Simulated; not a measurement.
# Al2Si3N: what a guessed cell relaxes into, part 2 of 4

Aim: relax a trial structure of Al2Si3N and see where it ends.

DFT PBE, scalar-relativistic, plane waves, PAW. Earlier steps stand in the parts before.

### 4 Rough relaxation on the coarse mesh

Input file input.yaml:

```yaml
crystal:
  lattice:
    - [4.60693751, 0.0, 0.0]
    - [-2.30346876, 3.98972492, 0.0]
    - [0.0, 0.0, 5.62402967]
  atoms:
    - { symbol: Al, position: [0.33333333, 0.66666667, 0.5] }
    - { symbol: Al, position: [0.66666667, 0.33333333, 0.5] }
    - { symbol: Si, position: [0.5, 0.0, 0.0] }
    - { symbol: Si, position: [0.0, 0.5, 0.0] }
    - { symbol: Si, position: [0.5, 0.5, 0.0] }
    - { symbol: "N", position: [0.0, 0.0, 0.0] }
basis:
  ecutwfc: 420
kpoints:
  mp_grid: { grid: [6, 6, 4] }
hamiltonian:
  xc: pbe
scf:
  occupations: { method: gaussian, width: 0.1 }
  lower_state_search: "off"
output:
  forces: true
  stress: true
  eigenvalues: true
relax:
  adjacent_minimum: "off"
  f_tol: 0.04
  max_steps: 70
  cell: { stress_tol: 0.4 }
```

Command:

```console
$ dft run input.yaml --threads 1 --pin off --max-ram 2560MiB --backend cpu --events-out ev --progress --plain --runs-dir out
```

Standard output:

```text
Warning: RAYON_NUM_THREADS=1 ignored (pool sized by the plan → 1); use --threads N
Engine: dft, aarch64-unknown-linux-gnu
Pseudopotentials: kind: paw
Pseudopotential: Al, paw, valence charge 3, recommended cutoff 420 eV (normal), Al.paw
Pseudopotential: Si, paw, valence charge 4, recommended cutoff 420 eV (normal), Si.paw
Pseudopotential: N, paw, valence charge 5, recommended cutoff 420 eV (normal), N.paw
Functional definition: PBE
  parameter kappa = 0.804
  parameter beta = 0.06672455060314922
  exchange = pbe_x(kappa = kappa, mu = beta*pi^2/3)
  correlation = pbe_c(beta = beta)
Crystal: 6 atoms, lattice volume = 103.372 Å³
Basis set: ecut = 420 eV, 2029 PW (Γ), exchange–correlation on 64×64×80 points (8 copies of the dense FFT grid, shifted against one another)
Bands: 18, of which v1, the nominal top of the filled ones, is band 12 counted from 1 (11 counted from 0)
Symmetry: 24 space group operations
Space group: P6/mmm (ITA 191), of the structure as read, at distance tolerance 4.7e-5 Å
k-points: 21 of 144
Non-local potential: Al, projectors of the file, l = 0: 2, l = 1: 2, l = 2: 1
Non-local potential: Si, projectors of the file, l = 0: 2, l = 1: 2, l = 2: 2
Non-local potential: N, projectors of the file, l = 0: 2, l = 1: 2, l = 2: 1
PAW form: soft (Blöchl's): semilocal exchange-correlation on the pseudo side does not see the compensation charge
PAW one-centre angular grid: Al, 110 points (default); XC on 64 Gauss nodes
PAW one-centre angular grid: Si, 110 points (default); XC on 64 Gauss nodes
PAW one-centre angular grid: N, 110 points (default); XC on 64 Gauss nodes
Initial density: superposition of atomic densities (neutral atoms: chi_scale 0, normalization atom), corrected by the library's trained network
Initial wavefunctions: pseudopotential atomic-orbital guess
Functional: x = pbe(κ = 0.804, μ = 0.2195149727645171), c = pbe(β = 0.06672455060314922)
SCF iter   1: F=—  HF=-3360.728139 eV  |F-HF|=—  |Δ(HF+E_count)|=         —  Δρ=7.07e-3  dr2=1.29e-1  ethr=1.77e-3  ⟨swp⟩=6.5  Hψ=2380  notcnv=0
preconditioner: auto → Kerker (q_TF=auto, 2.124 Å⁻¹)  [metal: Δε(μ)=0.086 eV  Ē_g=8.013 eV  σ=0.100 eV  W_gap=0.39  n_scr=20 (ndim 8)  ℏωp=17.5 eV  f_vac=0.000  D(μ)=1.90/eV (n_scr^D=8)]
SCF iter   2: F=—  HF=-3360.711647 eV  |F-HF|=—  |Δ(HF+E_count)|=   1.65e-2  Δρ=3.96e-3  dr2=4.98e-2  ethr=5.62e-4  ⟨swp⟩=1.0  Hψ=548  notcnv=0
SCF iter   3: F=—  HF=-3360.700934 eV  |F-HF|=—  |Δ(HF+E_count)|=   1.07e-2  Δρ=7.01e-4  dr2=8.33e-4  ethr=2.16e-4  ⟨swp⟩=2.7  Hψ=534  notcnv=0
SCF iter   4: F=—  HF=-3360.700991 eV  |F-HF|=—  |Δ(HF+E_count)|=   5.78e-5  Δρ=1.90e-4  dr2=7.61e-5  ethr=3.62e-6  ⟨swp⟩=2.6  Hψ=576  notcnv=0
SCF iter   5: F=—  HF=-3360.701090 eV  |F-HF|=—  |Δ(HF+E_count)|=   9.86e-5  Δρ=7.28e-5  dr2=1.43e-5  ethr=3.31e-7  ⟨swp⟩=2.2  Hψ=520  notcnv=0  defer=7
SCF iter   6: F=—  HF=-3360.701100 eV  |F-HF|=—  |Δ(HF+E_count)|=   1.02e-5  Δρ=2.14e-5  dr2=6.92e-7  ethr=6.23e-8  ⟨swp⟩=2.0  Hψ=510  notcnv=0  defer=7
SCF iter   7: F=-3360.701101 eV  HF=-3360.701101 eV  |F-HF|=1.16e-8  |Δ(HF+E_count)|=   4.06e-7  Δρ=4.23e-6  dr2=2.06e-8  ethr=4.35e-10  ⟨swp⟩=10.0  Hψ=2132  notcnv=0
SCF 1 converged in 7 iterations: F = -3360.701101 eV  dr2 = 2.06e-8
relax step   1: F+E_penalty+E_count = -3360.70110072 eV  Δ(F+E_penalty+E_count) = +0.000e0 eV  max|allowed force component| = 5.397e-17 eV/Å  Δτ_max = 0.0000 Å  P = +1.550 GPa  Ω = 103.372 Å³  (7 SCF iters, dr2 threshold 1.00e-7 eV, accepted)
Crystal: 6 atoms, lattice volume = 100.602 Å³
Basis set: ecut = 420 eV, 1979 PW (Γ), exchange–correlation on 64×64×80 points (8 copies of the dense FFT grid, shifted against one another)
Initial density: handed on by an earlier stage of this run
Initial wavefunctions: those handed on with the density
iter 1 solved again at ethr=2.59e-4 eV; its pass at ethr=3.10e-3 eV (dr2=5.95e-2 eV) is discarded
SCF iter   1: F=—  HF=-3361.192411 eV  |F-HF|=—  |Δ(HF+E_count)|=         —  Δρ=5.37e-3  dr2=5.92e-2  ethr=2.59e-4  ⟨swp⟩=1.0  Hψ=2599  notcnv=0
preconditioner: auto → Kerker (q_TF=auto, 2.133 Å⁻¹)  [metal: Δε(μ)=0.012 eV  Ē_g=8.069 eV  σ=0.100 eV  W_gap=0.07  n_scr=20 (ndim 8)  ℏωp=17.8 eV  f_vac=0.000  D(μ)=3.11/eV (n_scr^D=22)]
SCF iter   2: F=—  HF=-3361.182894 eV  |F-HF|=—  |Δ(HF+E_count)|=   9.52e-3  Δρ=3.29e-3  dr2=2.36e-2  ethr=2.57e-4  ⟨swp⟩=1.0  Hψ=378  notcnv=0
SCF iter   3: F=—  HF=-3361.176907 eV  |F-HF|=—  |Δ(HF+E_count)|=   5.99e-3  Δρ=5.32e-4  dr2=5.22e-4  ethr=1.03e-4  ⟨swp⟩=2.0  Hψ=506  notcnv=0
SCF iter   4: F=—  HF=-3361.177059 eV  |F-HF|=—  |Δ(HF+E_count)|=   1.52e-4  Δρ=1.54e-4  dr2=5.60e-5  ethr=2.27e-6  ⟨swp⟩=2.4  Hψ=558  notcnv=0
SCF iter   5: F=—  HF=-3361.177095 eV  |F-HF|=—  |Δ(HF+E_count)|=   3.65e-5  Δρ=6.00e-5  dr2=6.80e-6  ethr=2.43e-7  ⟨swp⟩=2.0  Hψ=517  notcnv=0
SCF iter   6: F=-3361.177103 eV  HF=-3361.177103 eV  |F-HF|=4.54e-7  |Δ(HF+E_count)|=   7.42e-6  Δρ=1.50e-5  dr2=3.02e-7  ethr=2.61e-9  ⟨swp⟩=5.0  Hψ=2026  notcnv=0
the search or the solves at the SCF's close seem to have found levels that the self-consistency loop had missed (the run counts 1). By its estimate they hold under 1e-12 electrons; where the run keeps them, the occupations were computed again with them
SCF 2 converged in 6 iterations: F = -3361.177103 eV  dr2 = 3.02e-7
relax step   2: F+E_penalty+E_count = -3361.17710306 eV  Δ(F+E_penalty+E_count) = -4.760e-1 eV  max|allowed force component| = 5.860e-17 eV/Å  Δτ_max = 0.0000 Å  P = +0.139 GPa  Ω = 100.602 Å³  energy of the carried Pulay correction = +2.435e-3 eV  (6 SCF iters, dr2 threshold 6.00e-7 eV, accepted)
Crystal: 6 atoms, lattice volume = 97.828 Å³
Basis set: ecut = 420 eV, 1907 PW (Γ), exchange–correlation on 64×64×80 points (8 copies of the dense FFT grid, shifted against one another)
iter 1 solved again at ethr=2.81e-4 eV; its pass at ethr=3.10e-3 eV (dr2=6.46e-2 eV) is discarded
SCF iter   1: F=—  HF=-3361.584749 eV  |F-HF|=—  |Δ(HF+E_count)|=         —  Δρ=5.78e-3  dr2=6.44e-2  ethr=2.81e-4  ⟨swp⟩=1.1  Hψ=2612  notcnv=0
preconditioner: auto → Kerker (q_TF=auto, 2.143 Å⁻¹)  [metal: Δε(μ)=0.040 eV  Ē_g=8.106 eV  σ=0.100 eV  W_gap=0.22  n_scr=20 (ndim 8)  ℏωp=18.0 eV  f_vac=0.000  D(μ)=2.84/eV (n_scr^D=20)]
SCF iter   2: F=—  HF=-3361.574037 eV  |F-HF|=—  |Δ(HF+E_count)|=   1.07e-2  Δρ=3.41e-3  dr2=2.49e-2  ethr=2.80e-4  ⟨swp⟩=1.0  Hψ=378  notcnv=0
SCF iter   3: F=—  HF=-3361.567386 eV  |F-HF|=—  |Δ(HF+E_count)|=   6.65e-3  Δρ=4.71e-4  dr2=4.21e-4  ethr=1.08e-4  ⟨swp⟩=2.2  Hψ=519  notcnv=0
SCF iter   4: F=—  HF=-3361.567431 eV  |F-HF|=—  |Δ(HF+E_count)|=   4.51e-5  Δρ=1.61e-4  dr2=5.87e-5  ethr=1.83e-6  ⟨swp⟩=2.6  Hψ=545  notcnv=0
SCF iter   5: F=—  HF=-3361.567464 eV  |F-HF|=—  |Δ(HF+E_count)|=   3.26e-5  Δρ=5.14e-5  dr2=6.32e-6  ethr=2.55e-7  ⟨swp⟩=2.1  Hψ=519  notcnv=0
SCF iter   6: F=-3361.567471 eV  HF=-3361.567470 eV  |F-HF|=3.01e-7  |Δ(HF+E_count)|=   6.30e-6  Δρ=1.44e-5  dr2=3.37e-7  ethr=2.61e-9  ⟨swp⟩=5.2  Hψ=2131  notcnv=0
SCF 3 converged in 6 iterations: F = -3361.567471 eV  dr2 = 3.37e-7
relax step   3: F+E_penalty+E_count = -3361.56747062 eV  Δ(F+E_penalty+E_count) = -3.904e-1 eV  max|allowed force component| = 2.005e-17 eV/Å  Δτ_max = 0.0000 Å  P = -0.604 GPa  Ω = 97.828 Å³  energy of the carried Pulay correction = +4.911e-3 eV  (6 SCF iters, dr2 threshold 6.00e-7 eV, accepted)
Crystal: 6 atoms, lattice volume = 94.586 Å³
Basis set: ecut = 420 eV, 1799 PW (Γ), exchange–correlation on 64×64×80 points (8 copies of the dense FFT grid, shifted against one another)
iter 1 solved again at ethr=4.60e-4 eV; its pass at ethr=3.10e-3 eV (dr2=1.06e-1 eV) is discarded
SCF iter   1: F=—  HF=-3361.809998 eV  |F-HF|=—  |Δ(HF+E_count)|=         —  Δρ=8.44e-3  dr2=1.01e-1  ethr=4.60e-4  ⟨swp⟩=1.0  Hψ=2672  notcnv=0
preconditioner: auto → Kerker (q_TF=auto, 2.155 Å⁻¹)  [metal: Δε(μ)=0.068 eV  Ē_g=8.173 eV  σ=0.100 eV  W_gap=0.34  n_scr=20 (ndim 8)  ℏωp=18.3 eV  f_vac=0.000  D(μ)=3.52/eV (n_scr^D=20)]
SCF iter   2: F=—  HF=-3361.795486 eV  |F-HF|=—  |Δ(HF+E_count)|=   1.45e-2  Δρ=4.39e-3  dr2=3.16e-2  ethr=4.39e-4  ⟨swp⟩=1.0  Hψ=378  notcnv=0
SCF iter   3: F=—  HF=-3361.787988 eV  |F-HF|=—  |Δ(HF+E_count)|=   7.50e-3  Δρ=5.88e-4  dr2=6.64e-4  ethr=1.38e-4  ⟨swp⟩=2.0  Hψ=493  notcnv=0
SCF iter   4: F=—  HF=-3361.787894 eV  |F-HF|=—  |Δ(HF+E_count)|=   9.41e-5  Δρ=1.66e-4  dr2=6.42e-5  ethr=2.89e-6  ⟨swp⟩=2.5  Hψ=587  notcnv=0
SCF iter   5: F=—  HF=-3361.787925 eV  |F-HF|=—  |Δ(HF+E_count)|=   3.07e-5  Δρ=5.61e-5  dr2=6.38e-6  ethr=2.79e-7  ⟨swp⟩=2.6  Hψ=563  notcnv=0
SCF iter   6: F=-3361.787930 eV  HF=-3361.787930 eV  |F-HF|=4.87e-7  |Δ(HF+E_count)|=   4.85e-6  Δρ=1.66e-5  dr2=3.53e-7  ethr=2.61e-9  ⟨swp⟩=5.1  Hψ=2066  notcnv=0
the search or the solves at the SCF's close seem to have found levels that the self-consistency loop had missed (the run counts 1). By its estimate they hold under 1e-12 electrons; where the run keeps them, the occupations were computed again with them
SCF 4 converged in 6 iterations: F = -3361.787930 eV  dr2 = 3.53e-7
relax step   4: F+E_penalty+E_count = -3361.78793001 eV  Δ(F+E_penalty+E_count) = -2.205e-1 eV  max|allowed force component| = 2.949e-17 eV/Å  Δτ_max = 0.0000 Å  P = -0.000 GPa  Ω = 94.586 Å³  energy of the carried Pulay correction = +7.788e-3 eV  (6 SCF iters, dr2 threshold 6.00e-7 eV, accepted)
Crystal: 6 atoms, lattice volume = 94.178 Å³
Basis set: ecut = 420 eV, 1803 PW (Γ), exchange–correlation on 64×64×80 points (8 copies of the dense FFT grid, shifted against one another)
iter 1 solved again at ethr=4.08e-5 eV; its pass at ethr=3.10e-3 eV (dr2=9.38e-3 eV) is discarded
SCF iter   1: F=—  HF=-3361.802719 eV  |F-HF|=—  |Δ(HF+E_count)|=         —  Δρ=2.63e-3  dr2=8.73e-3  ethr=4.08e-5  ⟨swp⟩=1.2  Hψ=2415  notcnv=0
preconditioner: auto → Kerker (q_TF=auto, 2.157 Å⁻¹)  [metal: Δε(μ)=0.021 eV  Ē_g=8.167 eV  σ=0.100 eV  W_gap=0.12  n_scr=20 (ndim 8)  ℏωp=18.4 eV  f_vac=0.000  D(μ)=3.94/eV (n_scr^D=28)]
SCF iter   2: F=—  HF=-3361.801437 eV  |F-HF|=—  |Δ(HF+E_count)|=   1.28e-3  Δρ=1.26e-3  dr2=2.42e-3  ethr=3.80e-5  ⟨swp⟩=1.0  Hψ=378  notcnv=0
SCF iter   3: F=—  HF=-3361.800879 eV  |F-HF|=—  |Δ(HF+E_count)|=   5.58e-4  Δρ=1.65e-4  dr2=4.68e-5  ethr=1.05e-5  ⟨swp⟩=2.1  Hψ=510  notcnv=0
SCF iter   4: F=—  HF=-3361.800886 eV  |F-HF|=—  |Δ(HF+E_count)|=   7.13e-6  Δρ=3.13e-5  dr2=1.42e-6  ethr=2.03e-7  ⟨swp⟩=2.5  Hψ=594  notcnv=0
iter 5 did not close the SCF: its close was put off for the readings that it lacked (scf_convergence_deferred on its scf_iter line)
SCF iter   5: F=-3361.800887 eV  HF=-3361.800887 eV  |F-HF|=5.44e-8  |Δ(HF+E_count)|=   3.68e-7  Δρ=8.01e-6  dr2=1.05e-7  ethr=6.19e-9  ⟨swp⟩=2.2  Hψ=563  notcnv=0
SCF iter   6: F=-3361.800887 eV  HF=-3361.800887 eV  |F-HF|=9.81e-9  |Δ(HF+E_count)|=   5.61e-8  Δρ=2.69e-6  dr2=1.75e-8  ethr=4.57e-10  ⟨swp⟩=2.7  Hψ=1386  notcnv=0
SCF 5 converged in 6 iterations: F = -3361.800887 eV  dr2 = 1.75e-8
relax step   5: F+E_penalty+E_count = -3361.80088658 eV  Δ(F+E_penalty+E_count) = -1.296e-2 eV  max|allowed force component| = 9.252e-18 eV/Å  Δτ_max = 0.0000 Å  P = -0.062 GPa  Ω = 94.178 Å³  energy of the carried Pulay correction = +8.244e-3 eV  (6 SCF iters, dr2 threshold 6.00e-7 eV, accepted)
Basis set: ecut = 420 eV, 1803 PW (Γ), exchange–correlation on 72×72×64 points (8 copies of the dense FFT grid, shifted against one another)
Initial wavefunctions: pseudopotential atomic-orbital guess (no wavefunctions were taken with the density)
iter 1 solved again at ethr=1.10e-6 eV; its pass at ethr=3.10e-3 eV (dr2=2.53e-4 eV) is discarded
SCF iter   1: F=—  HF=-3361.802376 eV  |F-HF|=—  |Δ(HF+E_count)|=         —  Δρ=2.26e-4  dr2=3.88e-6  ethr=1.10e-6  ⟨swp⟩=3.2  Hψ=3334  notcnv=0
preconditioner: auto → Kerker (q_TF=auto, 2.157 Å⁻¹)  [metal: Δε(μ)=0.032 eV  Ē_g=8.167 eV  σ=0.100 eV  W_gap=0.18  n_scr=20 (ndim 8)  ℏωp=18.4 eV  f_vac=0.000  D(μ)=3.88/eV (n_scr^D=28)]
SCF iter   2: F=—  HF=-3361.802428 eV  |F-HF|=—  |Δ(HF+E_count)|=   5.22e-5  Δρ=1.18e-4  dr2=1.03e-6  ethr=1.68e-8  ⟨swp⟩=2.0  Hψ=611  notcnv=0
SCF iter   3: F=—  HF=-3361.802444 eV  |F-HF|=—  |Δ(HF+E_count)|=   1.54e-5  Δρ=4.91e-6  dr2=1.04e-8  ethr=4.49e-9  ⟨swp⟩=2.0  Hψ=619  notcnv=0
iter 4 did not close the SCF: its close was put off for the readings that it lacked (scf_convergence_deferred on its scf_iter line)
SCF iter   4: F=-3361.802444 eV  HF=-3361.802444 eV  |F-HF|=3.47e-10  |Δ(HF+E_count)|=   1.11e-8  Δρ=8.50e-7  dr2=6.14e-10  ethr=4.52e-11  ⟨swp⟩=2.0  Hψ=615  notcnv=0
iter 5 did not close the SCF: its close was put off for the readings that it lacked (scf_convergence_deferred on its scf_iter line)
SCF iter   5: F=-3361.802444 eV  HF=-3361.802444 eV  |F-HF|=8.64e-11  |Δ(HF+E_count)|=  3.79e-10  Δρ=2.25e-7  dr2=1.03e-10  ethr=2.67e-12  ⟨swp⟩=2.4  Hψ=592  notcnv=0
SCF iter   6: F=-3361.802444 eV  HF=-3361.802444 eV  |F-HF|=1.32e-11  |Δ(HF+E_count)|=  9.55e-11  Δρ=8.75e-8  dr2=1.86e-11  ethr=1.00e-12  ⟨swp⟩=2.1  Hψ=1121  notcnv=0
SCF 6 converged in 6 iterations: F = -3361.802444 eV  dr2 = 1.86e-11
relax step   6: F+E_penalty+E_count = -3361.80244377 eV  Δ(F+E_penalty+E_count) = -1.557e-3 eV  max|allowed force component| = 9.252e-18 eV/Å  Δτ_max = 0.0000 Å  P = -0.045 GPa  Ω = 94.178 Å³  stress off target by 4.71e-2 GPa  SCF on the basis re-selected at this cell (its energy is not comparable with the rows above)  (6 SCF iters)
basis re-selected at this cell: Δ(F+E_penalty+E_count) = -1.557e-3 eV, ΔP = +0.017 GPa vs the last step (what re-selecting the basis moved, of the pressure what is left beyond the Pulay correction that the steps carried, after the strain that the cell walked since its last selection, with what the two solves' SCF thresholds leave and, on support functions, any second-order correction that the steps lacked; it is no measure of the basis error at this ecutwfc). The dense FFT grid was sized anew with the basis: this SCF ran on 36×36×32 points, the steps before it on 32×32×40, so part of this shift can come from that change (see relax.cell in the input reference). This SCF's stress stands 4.71e-2 GPa from its target on what of the cell is left free (relax.cell.stress_tol is 4.00e-1 GPa) and its largest allowed force component is 9.25e-18 eV/Å (relax.f_tol is 4.00e-2 eV/Å): within both
SCF converged after 6 iterations
Free energy (F): -3361.802444 eV
Harris-Foulkes:  -3361.802444 eV  (|F-HF|=1.32e-11)
Internal energy: -3361.783021 eV  (E = F + TS)
E sigma→0 (E₀):  -3361.792732 eV
Entropy (-TS):   -0.019423 eV (-3.237 meV/atom)
Fermi energy:    7.578469 eV
--- Per-component energies (eV) ---
  E_band       = 46.413148
  E_kinetic    = 293.289210
  E_local      = -352.178608  (includes V_loc(G=0)·N_el)
  E_nonlocal   = 143.654892
  E_hartree    = 133.776173
  E_xc         = -305.561678
  E_vxc        = -275.048584  (∫ρ·V_xc dr)
  E_paw        = -2597.387919  (= ΣΔE_a)
  E_vpaw       = -30.856161  (= ΣTr[D̂ρ^β])
  E_aug_tail   = 0.000099  (compensation charges beyond the density's cutoff)
  E_ewald      = -677.375191
  E_smearing   = -0.019423  (= −TS)
  E_closure    = 0.000000  (closes the sum)
  Σ components = -3361.802444   (vs F -3361.802444, Δ=0.00e0)
--- Forces (eV/Å), atoms counted from 1 ---
  atom   1  Al    -0.00000000     0.00000000    -0.00000000
  atom   2  Al     0.00000000    -0.00000000     0.00000000
  atom   3  Si    -0.00000000     0.00000000     0.00000000
  atom   4  Si     0.00000000     0.00000000     0.00000000
  atom   5  Si     0.00000000     0.00000000     0.00000000
  atom   6  N      0.00000000     0.00000000     0.00000000
  max |Σ_I F_I| component: 1.05e-30 eV/Å
--- Stress (GPa, compression-positive) ---
       -0.047134       0.000000      -0.000000
        0.000000      -0.047134      -0.000000
       -0.000000      -0.000000      -0.040317
  P = ⅓ Tr σ = -0.0449 GPa (-0.449 kbar)
--- Band table (eV; the first three rows and the last of 21) ---
  k-point 0: bands = ["-7.2935", "-2.9784", "0.4986", "1.7441", "1.9070", "1.9070", "2.4887", "2.4887", "2.9133", "7.3092", "8.4860", "8.7567", "8.7567", "9.6520", "9.6520", "10.3159", "10.3159", "10.5037"]
  k-point 1: bands = ["-7.2184", "-2.8271", "-0.1187", "0.6214", "1.9603", "1.9603", "2.7479", "2.7479", "5.5227", "6.7485", "6.7485", "7.0578", "7.3037", "9.9208", "9.9208", "11.5540", "11.5540", "12.4119"]
  k-point 2: bands = ["-7.1392", "-2.5497", "-1.1824", "0.7582", "2.0156", "2.0156", "3.1165", "3.1165", "5.6611", "5.6611", "6.2520", "6.7188", "9.4759", "9.4759", "9.6581", "10.2110", "11.2852", "11.2852"]
  k-point 20: bands = ["-6.1693", "-3.3054", "-3.3054", "0.8775", "0.8775", "3.1833", "3.5059", "3.9268", "3.9268", "7.3530", "8.9710", "8.9710", "10.5582", "10.5582", "11.1023", "11.7927", "11.8793", "11.8793"]
--- Relaxed structure (5 steps of the walk, 5 accepted, 1 SCFs on fresh bases) ---
  F+E_penalty+E_count = -3361.80244377 eV   max|allowed force component| = 9.252e-18 eV/Å   (the final SCF, on the basis selected at the relaxed cell)
  cell:  # Å, volume = 94.1783 Å³
    - [4.799334086036033, 3.0073088324683065e-9, -5.041431997799153e-34]
    - [-2.3996670456224223, 4.156345238252121, 1.7020894676917012e-34]
    - [3.077224627039836e-34, -7.69306156759959e-35, 4.7212619534859535]
  atoms:
    - { symbol: Al, position: [0.3333333333333333, 0.6666666666666666, 0.49999999999999994] }
    - { symbol: Al, position: [0.6666666666666667, 0.33333333333333337, 0.49999999999999994] }
    - { symbol: Si, position: [0.5, 5.169878828456423e-26, -5.061013413950827e-36] }
    - { symbol: Si, position: [1.773670584302045e-69, 0.5000000000000001, -5.035479013360537e-35] }
    - { symbol: Si, position: [0.5, 0.5000000000000001, 4.0257844845164853e-35] }
    - { symbol: N, position: [2.4912891135830598e-34, -4.05620982548507e-35, 4.7646796699470996e-36] }
```

Run time: 19 s. Hardware: 1 thread of Arm Neoverse V1, shared host; peak memory 0.35 GiB.

The steps of the relaxation:

```csv
step,energy from step 1 (eV/cell),largest force component (eV/Å),pressure (GPa),volume (Å³)
1,0.0000,0.0000,1.55,103.37
2,-0.4760,0.0000,0.14,100.60
3,-0.8664,0.0000,-0.60,97.83
4,-1.0868,0.0000,0.00,94.59
5,-1.0998,0.0000,-0.06,94.18
6,-1.1013,0.0000,-0.04,94.18
```

Step 1 is the start. Step 6 repeats the geometry before it on a plane-wave basis chosen anew for that cell, so its energy need not be comparable with the rows above.

|  | before | after | change |
| --- | --- | --- | --- |
| a (Å) | 4.607 | 4.799 | +4.2 % |
| b (Å) | 4.607 | 4.799 | +4.2 % |
| c (Å) | 5.624 | 4.721 | -16.1 % |
| volume (Å³/atom) | 17.23 | 15.70 | -8.9 % |
| shortest distance (Å) | 2.303 | 2.400 | +4.2 % |
| space group (0.01 Å) | P6/mmm | P6/mmm | same |

Forces and stress were held to the start's 24 operations: a distortion of lower symmetry was not tested.

(Continued in part 3 of 4.)
